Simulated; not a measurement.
# SiSn2: a trial structure relaxed

Aim: relax SiSn2 from this start, marcasite type (Pnnm, No. 58), and see where it ends.

Computed with an electronic-structure code (DFT PBE, scalar-relativistic, plane waves, PAW, unless a step's input says otherwise).

## 1. Starting point

The structure is orthorhombic, space group Pnnm (No. 58). The conventional cell has a = 5.069 Å, b = 6.187 Å, c = 3.862 Å, α = 90.00°, β = 90.00°, γ = 90.00°. Si (site symmetry 2/m) is surrounded by 6 Sn at 2.55 to 2.57 Å. Sn (site symmetry m) has 1 Sn at 2.53 Å and 3 Si at 2.55 to 2.57 Å as nearest neighbours.

Structure file:

```xyz
6
Lattice="5.0689 0.0000 0.0000 0.0000 6.1865 0.0000 0.0000 0.0000 3.8620" Properties=species:S:1:pos:R:3 pbc="T T T"
Si    0.0000    0.0000    0.0000
Si    2.5344    3.0933    1.9310
Sn    1.0158    2.3428    0.0000
Sn    4.0531    3.8437    0.0000
Sn    3.5502    0.7504    1.9310
Sn    1.5186    5.4361    1.9310
```

## 2. Quick check of gap, pressure and forces

Contents of input.yaml:

```yaml
crystal:
  lattice:
    - [5.068877694, 0.0, 0.0]
    - [0.0, 6.1865261078, 0.0]
    - [0.0, 0.0, 3.8620454986]
  atoms:
    - { symbol: Si, position: [0.0, 0.0, 0.0] }
    - { symbol: Si, position: [0.5, 0.5, 0.5] }
    - { symbol: Sn, position: [0.2004, 0.3787, 0.0] }
    - { symbol: Sn, position: [0.7996, 0.6213, 0.0] }
    - { symbol: Sn, position: [0.7004, 0.1213, 0.5] }
    - { symbol: Sn, position: [0.2996, 0.8787, 0.5] }
basis:
  ecutwfc: 420
kpoints:
  mp_grid: { grid: [4, 4, 6] }
hamiltonian:
  xc: pbe
scf:
  occupations: { method: gaussian, width: 0.1 }
  lower_state_search: "off"
output:
  forces: true
  stress: true
  eigenvalues: true
```

On the command line:

```sh
> dft run input.yaml --threads 1 --pin off --max-ram 2560MiB --backend cpu --events-out ev --progress --plain --runs-dir out
```

The program printed (excerpt; [...] marks lines left out):

```text
[...]
SCF converged after 7 iterations
Free energy (F): -25364.052141 eV
[...]
E sigma→0 (E₀):  -25364.044820 eV
Entropy (-TS):   -0.014641 eV (-2.440 meV/atom)
Fermi energy:    12.718216 eV
[...]
--- Forces (eV/Å), atoms counted from 1 ---
  atom   1  Si    -0.00000000     0.00000000     0.00000000
  atom   2  Si     0.00000000    -0.00000000     0.00000000
  atom   3  Sn     1.52590646    -1.66495589     0.00000000
  atom   4  Sn    -1.52590646     1.66495589     0.00000000
  atom   5  Sn     1.52590646     1.66495589     0.00000000
  atom   6  Sn    -1.52590646    -1.66495589     0.00000000
[...]
--- Stress (GPa, compression-positive) ---
       35.146055       0.000000       0.000000
        0.000000      29.158558       0.000000
        0.000000       0.000000      18.820758
  P = ⅓ Tr σ = 27.7085 GPa (277.085 kbar)
--- Band table (eV; the first three rows and the last of 36) ---
[...]
```

It took 5.4 s on 1 thread of Intel Xeon 6975P-C (Granite Rapids), shared host; peak memory 0.45 GiB.

The probe gives pressure 27.7 GPa, largest force 2.26 eV/Å, gap on this mesh none (metal). With stress or forces this large, a rough relaxation on a coarse mesh goes ahead of the careful one.

[end of part 1 of 3]
